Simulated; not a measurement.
# GeBr4: from a guess to a relaxed structure, part 3 of 4

The task: take a trial cell of GeBr4 to zero force and stress.

DFT PBE, scalar-relativistic, plane waves, PAW.

## Step 4: Full relaxation

The end of the coarse run is made exact in the group found at a tolerance of 0.06 Å and reduced to its primitive cell.

File input.yaml:

```yaml
crystal:
  lattice:
    - [4.4295817695, -5.0450234797, 0.0]
    - [4.4295817695, 5.0450234797, 0.0]
    - [0.0, 0.0, 3.820107001]
  atoms:
    - { symbol: Ge, position: [0.0, 0.0, 0.0] }
    - { symbol: Br, position: [0.8193144253, 0.1806855747, 0.5] }
    - { symbol: Br, position: [0.1806855747, 0.8193144253, 0.5] }
    - { symbol: Br, position: [0.2684008985, 0.2684008985, 0.0] }
    - { symbol: Br, position: [0.7315991015, 0.7315991015, 0.0] }
basis:
  ecutwfc: 420
kpoints:
  mp_grid: { grid: [6, 6, 10] }
hamiltonian:
  xc: pbe
scf:
  occupations: { method: gaussian, width: 0.02 }
output:
  forces: true
  stress: true
  eigenvalues: true
relax:
  adjacent_minimum: "off"
  f_tol: 0.01
  max_steps: 80
  cell: { stress_tol: 0.05 }
```

On the command line:

```
$ dft run input.yaml --threads 1 --pin off --max-ram 2048MiB --backend cpu --events-out ev --progress --plain --runs-dir out
```

Log:

```text
Warning: RAYON_NUM_THREADS=1 ignored (pool sized by the plan → 1); use --threads N
Engine: dft, aarch64-unknown-linux-gnu
Pseudopotentials: kind: paw
Pseudopotential: Ge, paw, valence charge 14, recommended cutoff 420 eV (normal), Ge.paw
Pseudopotential: Br, paw, valence charge 7, recommended cutoff 420 eV (normal), Br.paw
Functional definition: PBE
  parameter kappa = 0.804
  parameter beta = 0.06672455060314922
  exchange = pbe_x(kappa = kappa, mu = beta*pi^2/3)
  correlation = pbe_c(beta = beta)
Crystal: 5 atoms, lattice volume = 170.738 Å³
Basis set: ecut = 420 eV, 3311 PW (Γ), exchange–correlation on 90×90×54 points (8 copies of the dense FFT grid, shifted against one another)
Bands: 26, of which v1, the nominal top of the filled ones, is band 21 counted from 1 (20 counted from 0)
Symmetry: 8 space group operations
Space group: Cmmm (ITA 65), of the structure as read, at distance tolerance 5.5e-5 Å
k-points: 78 of 360
Non-local potential: Ge, projectors of the file, l = 0: 2, l = 1: 2, l = 2: 3, l = 3: 1
Non-local potential: Br, projectors of the file, l = 0: 2, l = 1: 2, l = 2: 2
PAW form: soft (Blöchl's): semilocal exchange-correlation on the pseudo side does not see the compensation charge
PAW one-centre angular grid: Ge, 590 points (default); XC on 64 Gauss nodes
PAW one-centre angular grid: Br, 110 points (default); XC on 64 Gauss nodes
Initial density: superposition of atomic densities (neutral atoms: chi_scale 0, normalization atom), corrected by the library's trained network
Initial wavefunctions: pseudopotential atomic-orbital guess
Functional: x = pbe(κ = 0.804, μ = 0.2195149727645171), c = pbe(β = 0.06672455060314922)
SCF iter   1: F=—  HF=-15429.548702 eV  |F-HF|=—  |Δ(HF+E_count)|=         —  Δρ=1.52e-3  dr2=9.35e-3  ethr=1.77e-3  ⟨swp⟩=7.7  Hψ=10889  notcnv=0
preconditioner: auto → Resta (q_TF=auto, 2.160 Å⁻¹)  ε∞=3.6  [insulator: Δε(μ)=0.453 eV  Ē_g=10.011 eV  σ=0.020 eV  W_gap=1.00  n_scr=30 (ndim 8)  ℏωp=16.1 eV  f_vac=0.128  D(μ)=0.00/eV (n_scr^D=0)  ε∞_Penn≈3.6]
SCF iter   2: F=—  HF=-15429.548396 eV  |F-HF|=—  |Δ(HF+E_count)|=   3.06e-4  Δρ=6.23e-4  dr2=9.81e-4  ethr=2.23e-5  ⟨swp⟩=2.5  Hψ=4063  notcnv=0  defer=78
SCF iter   3: F=—  HF=-15429.548508 eV  |F-HF|=—  |Δ(HF+E_count)|=   1.11e-4  Δρ=3.49e-4  dr2=3.14e-4  ethr=2.34e-6  ⟨swp⟩=2.4  Hψ=3215  notcnv=0  defer=78
SCF iter   4: F=—  HF=-15429.548619 eV  |F-HF|=—  |Δ(HF+E_count)|=   1.11e-4  Δρ=7.32e-5  dr2=1.91e-5  ethr=7.48e-7  ⟨swp⟩=2.0  Hψ=3009  notcnv=0  defer=78
SCF iter   5: F=—  HF=-15429.548696 eV  |F-HF|=—  |Δ(HF+E_count)|=   7.74e-5  Δρ=3.39e-5  dr2=3.37e-6  ethr=4.54e-8  ⟨swp⟩=2.0  Hψ=3406  notcnv=0  defer=78
SCF iter   6: F=—  HF=-15429.548699 eV  |F-HF|=—  |Δ(HF+E_count)|=   2.98e-6  Δρ=1.11e-5  dr2=2.95e-7  ethr=8.02e-9  ⟨swp⟩=2.0  Hψ=3577  notcnv=0  defer=78
SCF iter   7: F=-15429.548700 eV  HF=-15429.548700 eV  |F-HF|=2.64e-8  |Δ(HF+E_count)|=   4.48e-7  Δρ=2.99e-6  dr2=2.11e-8  ethr=2.38e-10  ⟨swp⟩=10.3  Hψ=9728  notcnv=0
SCF 1 converged in 7 iterations: F = -15429.548700 eV  dr2 = 2.11e-8
relax step   1: F+E_penalty+E_count = -15429.54869970 eV  Δ(F+E_penalty+E_count) = +0.000e0 eV  max|allowed force component| = 1.006e-2 eV/Å  Δτ_max = 0.0000 Å  P = +0.054 GPa  Ω = 170.738 Å³  (7 SCF iters, dr2 threshold 1.00e-7 eV, accepted)
Crystal: 5 atoms, lattice volume = 171.634 Å³
Basis set: ecut = 420 eV, 3335 PW (Γ), exchange–correlation on 90×90×54 points (8 copies of the dense FFT grid, shifted against one another)
Initial density: handed on by an earlier stage of this run
Initial wavefunctions: those handed on with the density
iter 1 solved again at ethr=3.51e-7 eV; its pass at ethr=3.10e-3 eV (dr2=1.47e-4 eV) is discarded
SCF iter   1: F=—  HF=-15429.550824 eV  |F-HF|=—  |Δ(HF+E_count)|=         —  Δρ=3.62e-4  dr2=1.39e-4  ethr=3.51e-7  ⟨swp⟩=3.0  Hψ=13549  notcnv=0
preconditioner: auto → Resta (q_TF=auto, 2.158 Å⁻¹)  ε∞=3.6  [insulator: Δε(μ)=0.466 eV  Ē_g=9.990 eV  σ=0.020 eV  W_gap=1.00  n_scr=30 (ndim 8)  ℏωp=16.0 eV  f_vac=0.138  D(μ)=0.00/eV (n_scr^D=0)  ε∞_Penn≈3.6]
SCF iter   2: F=—  HF=-15429.550893 eV  |F-HF|=—  |Δ(HF+E_count)|=   6.91e-5  Δρ=1.90e-4  dr2=3.09e-5  ethr=3.31e-7  ⟨swp⟩=1.4  Hψ=2647  notcnv=0
SCF iter   3: F=—  HF=-15429.550898 eV  |F-HF|=—  |Δ(HF+E_count)|=   4.48e-6  Δρ=4.50e-5  dr2=3.77e-6  ethr=7.37e-8  ⟨swp⟩=2.9  Hψ=3710  notcnv=0
SCF iter   4: F=—  HF=-15429.550898 eV  |F-HF|=—  |Δ(HF+E_count)|=   5.02e-8  Δρ=1.19e-5  dr2=2.81e-7  ethr=8.98e-9  ⟨swp⟩=2.1  Hψ=3233  notcnv=0
SCF iter   5: F=-15429.550898 eV  HF=-15429.550898 eV  |F-HF|=1.26e-8  |Δ(HF+E_count)|=   2.00e-7  Δρ=3.89e-6  dr2=4.27e-8  ethr=4.77e-10  ⟨swp⟩=6.4  Hψ=8938  notcnv=0
SCF 2 converged in 5 iterations: F = -15429.550898 eV  dr2 = 4.27e-8
relax step   2: F+E_penalty+E_count = -15429.55089821 eV  Δ(F+E_penalty+E_count) = -2.199e-3 eV  max|allowed force component| = 2.397e-2 eV/Å  Δτ_max = 0.0066 Å  P = +0.041 GPa  Ω = 171.634 Å³  energy of the carried Pulay correction = -7.544e-5 eV  (5 SCF iters, dr2 threshold 2.00e-7 eV, accepted)
Crystal: 5 atoms, lattice volume = 176.659 Å³
Basis set: ecut = 420 eV, 3443 PW (Γ), exchange–correlation on 90×90×54 points (8 copies of the dense FFT grid, shifted against one another)
iter 1 solved again at ethr=1.78e-5 eV; its pass at ethr=3.10e-3 eV (dr2=7.49e-3 eV) is discarded
SCF iter   1: F=—  HF=-15429.556903 eV  |F-HF|=—  |Δ(HF+E_count)|=         —  Δρ=1.84e-3  dr2=7.25e-3  ethr=1.78e-5  ⟨swp⟩=3.3  Hψ=14120  notcnv=0
preconditioner: auto → Resta (q_TF=auto, 2.147 Å⁻¹)  ε∞=3.5  [insulator: Δε(μ)=0.559 eV  Ē_g=9.997 eV  σ=0.020 eV  W_gap=1.00  n_scr=30 (ndim 8)  ℏωp=15.8 eV  f_vac=0.175  D(μ)=0.00/eV (n_scr^D=0)  ε∞_Penn≈3.5]
SCF iter   2: F=—  HF=-15429.555745 eV  |F-HF|=—  |Δ(HF+E_count)|=   1.16e-3  Δρ=8.84e-4  dr2=8.21e-4  ethr=1.73e-5  ⟨swp⟩=3.3  Hψ=3854  notcnv=0
SCF iter   3: F=—  HF=-15429.555717 eV  |F-HF|=—  |Δ(HF+E_count)|=   2.80e-5  Δρ=3.54e-4  dr2=1.85e-4  ethr=1.95e-6  ⟨swp⟩=2.0  Hψ=3221  notcnv=0
SCF iter   4: F=—  HF=-15429.555732 eV  |F-HF|=—  |Δ(HF+E_count)|=   1.54e-5  Δρ=6.31e-5  dr2=1.06e-5  ethr=4.41e-7  ⟨swp⟩=2.9  Hψ=3357  notcnv=0
SCF iter   5: F=—  HF=-15429.555833 eV  |F-HF|=—  |Δ(HF+E_count)|=   1.01e-4  Δρ=2.86e-5  dr2=2.55e-6  ethr=2.53e-8  ⟨swp⟩=2.2  Hψ=3211  notcnv=0
SCF iter   6: F=—  HF=-15429.555835 eV  |F-HF|=—  |Δ(HF+E_count)|=   2.06e-6  Δρ=9.29e-6  dr2=3.31e-7  ethr=6.07e-9  ⟨swp⟩=2.0  Hψ=3621  notcnv=0
SCF iter   7: F=-15429.555836 eV  HF=-15429.555836 eV  |F-HF|=4.27e-8  |Δ(HF+E_count)|=   2.15e-7  Δρ=3.02e-6  dr2=2.39e-8  ethr=1.21e-10  ⟨swp⟩=7.1  Hψ=9270  notcnv=0
SCF 3 converged in 7 iterations: F = -15429.555836 eV  dr2 = 2.39e-8
relax step   3: F+E_penalty+E_count = -15429.55583575 eV  Δ(F+E_penalty+E_count) = -4.938e-3 eV  max|allowed force component| = 2.009e-2 eV/Å  Δτ_max = 0.0567 Å  P = +0.122 GPa  Ω = 176.659 Å³  energy of the carried Pulay correction = -4.917e-4 eV  (7 SCF iters, dr2 threshold 5.10e-8 eV, accepted)
[... from here on, the SCF cycles and remarks between the steps are left out ...]
relax step   4: F+E_penalty+E_count = -15429.55813493 eV  Δ(F+E_penalty+E_count) = -2.299e-3 eV  max|allowed force component| = 1.497e-2 eV/Å  Δτ_max = 0.0504 Å  P = +0.048 GPa  Ω = 181.563 Å³  energy of the carried Pulay correction = -8.866e-4 eV  (7 SCF iters, dr2 threshold 9.81e-8 eV, accepted)
relax step   5: F+E_penalty+E_count = -15429.55885007 eV  Δ(F+E_penalty+E_count) = -7.151e-4 eV  max|allowed force component| = 2.610e-3 eV/Å  Δτ_max = 0.0241 Å  P = -0.029 GPa  Ω = 183.745 Å³  energy of the carried Pulay correction = -1.059e-3 eV  (7 SCF iters, dr2 threshold 4.42e-8 eV, accepted)
relax step   6: F+E_penalty+E_count = -15429.55942094 eV  Δ(F+E_penalty+E_count) = -5.709e-4 eV  max|allowed force component| = 2.849e-3 eV/Å  Δτ_max = 0.0159 Å  P = -0.053 GPa  Ω = 184.012 Å³  energy of the carried Pulay correction = -1.080e-3 eV  (7 SCF iters, dr2 threshold 2.67e-8 eV, accepted)
relax step   7: F+E_penalty+E_count = -15429.56100749 eV  Δ(F+E_penalty+E_count) = -1.587e-3 eV  max|allowed force component| = 2.633e-2 eV/Å  Δτ_max = 0.0632 Å  P = -0.068 GPa  Ω = 182.188 Å³  energy of the carried Pulay correction = -9.361e-4 eV  (8 SCF iters, dr2 threshold 1.68e-8 eV, accepted)
relax step   8: F+E_penalty+E_count = -15429.56202227 eV  Δ(F+E_penalty+E_count) = -1.015e-3 eV  max|allowed force component| = 2.026e-2 eV/Å  Δτ_max = 0.0342 Å  P = -0.067 GPa  Ω = 179.414 Å³  energy of the carried Pulay correction = -7.149e-4 eV  (7 SCF iters, dr2 threshold 5.83e-8 eV, accepted)
relax step   9: F+E_penalty+E_count = -15429.56278333 eV  Δ(F+E_penalty+E_count) = -7.611e-4 eV  max|allowed force component| = 8.763e-3 eV/Å  Δτ_max = 0.0137 Å  P = -0.012 GPa  Ω = 176.869 Å³  energy of the carried Pulay correction = -5.088e-4 eV  (6 SCF iters, dr2 threshold 5.92e-8 eV, accepted)
relax step  10: F+E_penalty+E_count = -15429.56396850 eV  Δ(F+E_penalty+E_count) = -1.185e-3 eV  max|allowed force component| = 9.014e-3 eV/Å  Δτ_max = 0.0000 Å  P = +0.002 GPa  Ω = 176.869 Å³  stress off target by 6.25e-2 GPa  SCF on the basis re-selected at this cell (its energy is not comparable with the rows above)  (8 SCF iters)
relax step  11: F+E_penalty+E_count = -15429.56426821 eV  Δ(F+E_penalty+E_count) = -2.997e-4 eV  max|allowed force component| = 6.143e-3 eV/Å  Δτ_max = 0.0162 Å  P = +0.026 GPa  Ω = 178.153 Å³  energy of the carried Pulay correction = -1.001e-4 eV  (7 SCF iters, dr2 threshold 9.77e-9 eV, accepted)
relax step  12: F+E_penalty+E_count = -15429.56423540 eV  Δ(F+E_penalty+E_count) = +3.281e-5 eV  max|allowed force component| = 7.112e-3 eV/Å  Δτ_max = 0.0212 Å  P = -0.013 GPa  Ω = 181.056 Å³  energy of the carried Pulay correction = -3.568e-4 eV  (9 SCF iters, accepted)
relax step  13: F+E_penalty+E_count = -15429.56419113 eV  Δ(F+E_penalty+E_count) = +4.427e-5 eV  max|allowed force component| = 1.036e-2 eV/Å  Δτ_max = 0.0107 Å  P = +0.018 GPa  Ω = 181.560 Å³  energy of the carried Pulay correction = -4.010e-4 eV  (9 SCF iters, rejected (line search))
relax step  14: F+E_penalty+E_count = -15429.56424986 eV  Δ(F+E_penalty+E_count) = -1.446e-5 eV  max|allowed force component| = 6.180e-4 eV/Å  Δτ_max = 0.0049 Å  P = -0.000 GPa  Ω = 181.171 Å³  energy of the carried Pulay correction = -3.652e-4 eV  (8 SCF iters, accepted)
iter 1 solved again at ethr=7.76e-7 eV; its pass at ethr=3.10e-3 eV (dr2=3.26e-4 eV) is discarded
SCF iter   1: F=—  HF=-15429.551923 eV  |F-HF|=—  |Δ(HF+E_count)|=         —  Δρ=3.55e-4  dr2=5.40e-6  ethr=7.76e-7  ⟨swp⟩=3.6  Hψ=16722  notcnv=0
preconditioner: auto → Resta (q_TF=auto, 2.138 Å⁻¹)  ε∞=3.4  [insulator: Δε(μ)=0.486 eV  Ē_g=9.981 eV  σ=0.020 eV  W_gap=1.00  n_scr=30 (ndim 8)  ℏωp=15.6 eV  f_vac=0.203  D(μ)=0.00/eV (n_scr^D=0)  ε∞_Penn≈3.4]
SCF iter   2: F=—  HF=-15429.560793 eV  |F-HF|=—  |Δ(HF+E_count)|=   8.87e-3  Δρ=1.79e-4  dr2=1.26e-6  ethr=1.29e-8  ⟨swp⟩=3.2  Hψ=4507  notcnv=0
SCF iter   3: F=—  HF=-15429.564510 eV  |F-HF|=—  |Δ(HF+E_count)|=   3.72e-3  Δρ=1.82e-5  dr2=5.03e-8  ethr=3.01e-9  ⟨swp⟩=2.5  Hψ=3698  notcnv=0
SCF iter   4: F=—  HF=-15429.564550 eV  |F-HF|=—  |Δ(HF+E_count)|=   3.98e-5  Δρ=2.05e-6  dr2=7.41e-9  ethr=1.20e-10  ⟨swp⟩=2.1  Hψ=3672  notcnv=0
SCF iter   5: F=—  HF=-15429.564550 eV  |F-HF|=—  |Δ(HF+E_count)|=   2.22e-7  Δρ=6.63e-7  dr2=1.33e-9  ethr=1.77e-11  ⟨swp⟩=2.0  Hψ=3646  notcnv=0
SCF iter   6: F=—  HF=-15429.564550 eV  |F-HF|=—  |Δ(HF+E_count)|=   1.38e-8  Δρ=2.52e-7  dr2=2.54e-10  ethr=3.16e-12  ⟨swp⟩=2.0  Hψ=2947  notcnv=0
SCF iter   7: F=—  HF=-15429.564550 eV  |F-HF|=—  |Δ(HF+E_count)|=  6.98e-10  Δρ=1.05e-7  dr2=5.23e-11  ethr=1.00e-12  ⟨swp⟩=5.1  Hψ=7928  notcnv=0
SCF iter   8: F=-15429.564550 eV  HF=-15429.564550 eV  |F-HF|=1.09e-11  |Δ(HF+E_count)|=  1.60e-10  Δρ=4.81e-8  dr2=6.40e-12  ethr=1.00e-12  ⟨swp⟩=4.2  Hψ=6580  notcnv=0
the search or the solves at the SCF's close seem to have found levels that the self-consistency loop had missed (the run counts 1). By its estimate they hold under 1e-12 electrons; where the run keeps them, the occupations were computed again with them
SCF 15 converged in 8 iterations: F = -15429.564550 eV  dr2 = 6.40e-12
relax step  15: F+E_penalty+E_count = -15429.56455050 eV  Δ(F+E_penalty+E_count) = -3.006e-4 eV  max|allowed force component| = 6.676e-4 eV/Å  Δτ_max = 0.0000 Å  P = -0.004 GPa  Ω = 181.171 Å³  stress off target by 5.81e-3 GPa  SCF on the basis re-selected at this cell (its energy is not comparable with the rows above)  (8 SCF iters)
basis re-selected at this cell: Δ(F+E_penalty+E_count) = -3.006e-4 eV, ΔP = -0.004 GPa vs the last step (what re-selecting the basis moved, of the pressure what is left beyond the Pulay correction that the steps carried, after the strain that the cell walked since its last selection, with what the two solves' SCF thresholds leave and, on support functions, any second-order correction that the steps lacked; it is no measure of the basis error at this ecutwfc). This SCF's stress stands 5.81e-3 GPa from its target on what of the cell is left free (relax.cell.stress_tol is 5.00e-2 GPa) and its largest allowed force component is 6.68e-4 eV/Å (relax.f_tol is 1.00e-2 eV/Å): within both
SCF converged after 8 iterations
Free energy (F): -15429.564550 eV
Harris-Foulkes:  -15429.564550 eV  (|F-HF|=1.09e-11)
Internal energy: -15429.564550 eV  (E = F + TS)
E sigma→0 (E₀):  -15429.564550 eV
Fermi energy:    1.353751 eV
--- Per-component energies (eV) ---
  E_band       = -371.387680
  E_kinetic    = 640.035407
  E_local      = -4956.050060  (includes V_loc(G=0)·N_el)
  E_nonlocal   = 701.072838
  E_hartree    = 2039.669291
  E_xc         = -1128.628337
  E_vxc        = -472.618619  (∫ρ·V_xc dr)
  E_paw        = -11009.142387  (= ΣΔE_a)
  E_vpaw       = -363.166051  (= ΣTr[D̂ρ^β])
  E_aug_tail   = 0.000341  (compensation charges beyond the density's cutoff)
  E_ewald      = -1716.521644
  E_smearing   = -0.000000  (= −TS)
  E_closure    = 0.000000  (closes the sum)
  Σ components = -15429.564550   (vs F -15429.564550, Δ=0.00e0)
--- Forces (eV/Å), atoms counted from 1 ---
  atom   1  Ge     0.00000000     0.00000000     0.00000000
  atom   2  Br     0.00000000    -0.00066763     0.00000000
  atom   3  Br     0.00000000     0.00066763     0.00000000
  atom   4  Br     0.00021168     0.00000000     0.00000000
  atom   5  Br    -0.00021168     0.00000000     0.00000000
  max |Σ_I F_I| component: 2.71e-20 eV/Å
--- Stress (GPa, compression-positive) ---
       -0.002534       0.000000       0.000000
        0.000000      -0.005808       0.000000
        0.000000       0.000000      -0.004391
  P = ⅓ Tr σ = -0.0042 GPa (-0.042 kbar)
--- Band table (eV; the first three rows and the last of 78) ---
  k-point 0: bands = ["-24.0025", "-23.9969", "-23.9467", "-23.9176", "-23.9115", "-13.8307", "-12.9115", "-12.6205", "-12.3243", "-6.4965", "-2.6227", "-1.6136", "-1.5851", "-1.3552", "-0.7397", "-0.2540", "0.3022", "0.3240", "0.8503", "1.0183", "1.0210", "1.5962", "4.3225", "5.5328", "7.0946", "8.1324"]
  k-point 1: bands = ["-24.0033", "-23.9962", "-23.9463", "-23.9175", "-23.9117", "-13.7782", "-12.8829", "-12.6047", "-12.3329", "-6.5307", "-2.5821", "-1.9849", "-1.6759", "-1.2946", "-0.5817", "-0.4665", "0.1010", "0.3490", "0.7977", "0.8666", "0.9777", "1.8143", "4.7268", "5.3808", "7.3760", "8.3319"]
  k-point 2: bands = ["-24.0055", "-23.9946", "-23.9452", "-23.9174", "-23.9123", "-13.6270", "-12.8060", "-12.5628", "-12.3670", "-6.6420", "-2.5249", "-2.4684", "-2.0697", "-1.1178", "-0.6571", "-0.5005", "-0.3496", "0.3497", "0.3772", "0.8506", "0.8584", "2.0631", "5.3288", "5.5454", "7.9995", "8.3642"]
  k-point 77: bands = ["-24.0112", "-23.9906", "-23.9420", "-23.9172", "-23.9139", "-12.9128", "-12.7422", "-12.6090", "-12.4508", "-7.0875", "-3.3480", "-3.0489", "-2.0507", "-1.5391", "-0.7341", "-0.3477", "-0.2794", "0.0678", "0.1579", "0.4449", "0.6765", "1.7435", "5.7223", "5.8323", "7.9580", "8.6727"]
--- Relaxed structure (13 steps of the walk, 12 accepted, 2 SCFs on fresh bases) ---
  F+E_penalty+E_count = -15429.56455050 eV   max|allowed force component| = 6.676e-4 eV/Å   (the final SCF, on the basis selected at the relaxed cell)
  cell:  # Å, volume = 181.1706 Å³
    - [4.185567007335308, -5.695052023883206, 0.0]
    - [4.185567007335308, 5.695052023883206, 0.0]
    - [0.0, 0.0, 3.8001927566768807]
  atoms:
    - { symbol: Ge, position: [-9.336397316803838e-20, 1.129450935338627e-19, 0.0] }
    - { symbol: Br, position: [0.8389807974721307, 0.16101920252786928, 0.5] }
    - { symbol: Br, position: [0.16101920252786928, 0.8389807974721307, 0.5] }
    - { symbol: Br, position: [0.28406476822742555, 0.28406476822742555, 0.0] }
    - { symbol: Br, position: [0.7159352317725743, 0.7159352317725743, 0.0] }
```

It took 6.3 min on 1 thread of Arm Neoverse V2, shared host; peak memory 0.58 GiB.

Relaxation path:

| step | energy from step 1 (eV/cell) | largest force component (eV/Å) | pressure (GPa) | volume (Å³) |
| --- | --- | --- | --- | --- |
| 1 | 0.0000 | 0.0101 | 0.05 | 170.74 |
| 2 | -0.0022 | 0.0240 | 0.04 | 171.63 |
| 3 | -0.0071 | 0.0201 | 0.12 | 176.66 |
| 4 | -0.0094 | 0.0150 | 0.05 | 181.56 |
| 5 | -0.0102 | 0.0026 | -0.03 | 183.74 |
| 6 | -0.0107 | 0.0028 | -0.05 | 184.01 |
| 7 | -0.0123 | 0.0263 | -0.07 | 182.19 |
| 8 | -0.0133 | 0.0203 | -0.07 | 179.41 |
| 9 | -0.0141 | 0.0088 | -0.01 | 176.87 |
| 10 | -0.0153 | 0.0090 | 0.00 | 176.87 |
| 11 | -0.0156 | 0.0061 | 0.03 | 178.15 |
| 12 | -0.0155 | 0.0071 | -0.01 | 181.06 |
| 13 | -0.0155 | 0.0104 | 0.02 | 181.56 |
| 14 | -0.0156 | 0.0006 | 0.00 | 181.17 |
| 15 | -0.0158 | 0.0007 | 0.00 | 181.17 |

Step 1 is the start. Steps 10, 15 each repeat the geometry before them on a plane-wave basis chosen anew, so the energy can jump there without any move. Step 13 was tried and not accepted.

Lengths and angles in the start's conventional setting:

|  | before | after | change |
| --- | --- | --- | --- |
| a (Å) | 8.859 | 8.371 | -5.5 % |
| b (Å) | 10.090 | 11.390 | +12.9 % |
| c (Å) | 3.820 | 3.800 | -0.5 % |
| volume (Å³/atom) | 34.15 | 36.23 | +6.1 % |
| shortest distance (Å) | 2.378 | 2.378 | 0.0 % |
| space group (0.01 Å) | Cmmm | Cmmm | same |

The run keeps the 8 symmetry operations of the start, so it could not have lowered the symmetry.

(Part 3 of 4 ends here.)
